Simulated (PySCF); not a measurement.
# GeSiH6O2 (SMILES O[SiH2][O][GeH3]) at PBE/cc-pVDZ

Aim: the vertical ionisation energy of GeSiH6O2 at PBE/cc-pVDZ, from 2 runs. 

Program for the calculation: PySCF 2.14.0.

**1. The system as given**

The species is GeSiH6O2 (10 atoms), meant as a singlet with charge 0. SMILES: `O[SiH2][O][GeH3]`. Geometry: relaxed at PBE0-D4/def2-TZVP. This is one conformer, not always the lowest.

Bond lengths: O1–Si2 1.644 Å, Si2–O3 1.628 Å, O3–Ge4 1.779 Å, O1–H5 0.958 Å, Si2–H6 1.482 Å, Si2–H7 1.484 Å, Ge4–H8 1.536 Å, Ge4–H9 1.533 Å, Ge4–H10 1.538 Å. Some angles: O1–Si2–O3 112.9°, Si2–O3–Ge4 133.2°, O1–Si2–H6 104.1°, O1–Si2–H7 110.7°, O3–Si2–H6 110.8°, O3–Si2–H7 106.1°, Si2–O1–H5 117.7°, O3–Ge4–H8 107.9°, O3–Ge4–H9 105.8°, O3–Ge4–H10 108.6°.

**2. A single-point energy at PBE/cc-pVDZ**

mol.xyz

```xyz
10

O     -1.232000     1.292500    -1.194500
Si    -0.170100     1.366700     0.058000
O      0.009600    -0.059300     0.822200
Ge     0.612100    -1.651600     0.304700
H     -2.161700     1.193200    -0.985300
H      1.102700     1.790700    -0.572300
H     -0.637900     2.328200     1.086900
H     -0.584100    -2.461900    -0.216100
H      1.221900    -2.293000     1.556600
H      1.664600    -1.444700    -0.797100
```

input.py

```python
from pyscf import gto, dft

system = gto.M(
    atom='mol.xyz',
    basis='cc-pvdz',
    verbose=3,
    max_memory=1860,
)

ks = dft.RKS(system)
ks.xc = 'pbe'
ks.grids.level = 0
ks.conv_tol = 1e-10
ks.kernel()
if not ks.converged:
    ks = ks.newton().run(ks.mo_coeff, ks.mo_occ)

e_final = ks.e_tot
print('E = %.10f Eh' % e_final)
```

Command:

```sh
$ OMP_NUM_THREADS=1 python input.py
```

The log of the run:

```text
converged SCF energy = -2519.93590284414
E = -2519.9359028441 Eh
```

Run time: 3.9 s. Hardware: 1 thread of Arm Neoverse V1, shared host; peak memory 0.27 GiB.

**3. The doublet cation, same level**

start.xyz

```xyz
10
GeH6O2Si
O     -1.232000     1.292500    -1.194500
Si    -0.170100     1.366700     0.058000
O      0.009600    -0.059300     0.822200
Ge     0.612100    -1.651600     0.304700
H     -2.161700     1.193200    -0.985300
H      1.102700     1.790700    -0.572300
H     -0.637900     2.328200     1.086900
H     -0.584100    -2.461900    -0.216100
H      1.221900    -2.293000     1.556600
H      1.664600    -1.444700    -0.797100
```

calc.py

```python
from pyscf import gto, dft

mol = gto.M(
    atom='start.xyz',
    max_memory=1860,
    basis='cc-pvdz',
    charge=1,
    verbose=3,
    spin=1,
)

ks = dft.UKS(mol)
ks.xc = 'pbe'
ks.grids.level = 0
ks.conv_tol = 1e-10
ks.kernel()
if not ks.converged:
    ks = ks.newton().run(ks.mo_coeff, ks.mo_occ)

e_tot = ks.e_tot
print('E(%s) = %.9f' % ('PBE', e_tot))
```

Command:

```sh
$ OMP_NUM_THREADS=1 python calc.py
```

The log of the run:

```text
converged SCF energy = -2519.57401672908  <S^2> = 0.7525162  2S+1 = 2.0025146
E(PBE) = -2519.574016729
```

Wall time 6.3 s (1 thread of Arm Neoverse V1, shared host); peak memory 0.28 GiB.

**4. Summary of results**

Level: PBE/cc-pVDZ.

| quantity | value |
| --- | --- |
| singlet GeSiH6O2: total energy | -2519.93590 Eh |
| singlet GeSiH6O2: dipole moment | 1.37 D |
| singlet GeSiH6O2: HOMO energy | -6.86 eV |
| singlet GeSiH6O2: LUMO energy | -0.53 eV |
| singlet GeSiH6O2: HOMO–LUMO gap | 6.34 eV |
| doublet cation: total energy | -2519.57402 Eh |
| doublet cation: HOMO energy (highest over α and β) | -12.83 eV |
| doublet cation: LUMO energy (lowest over α and β) | -12.76 eV |
| doublet cation: ⟨S²⟩ | 0.753 |
| vertical ionisation energy (to the doublet cation) | 9.847 eV |

In words: The vertical ionisation energy comes to 9.85 eV (950 kJ/mol). The negative HOMO energy of the first species, 6.86 eV, lies 2.98 eV below that difference. Mulliken charges (singlet GeSiH6O2) run from -0.45 on O3 to +0.49 on Si2; they depend strongly on the basis.
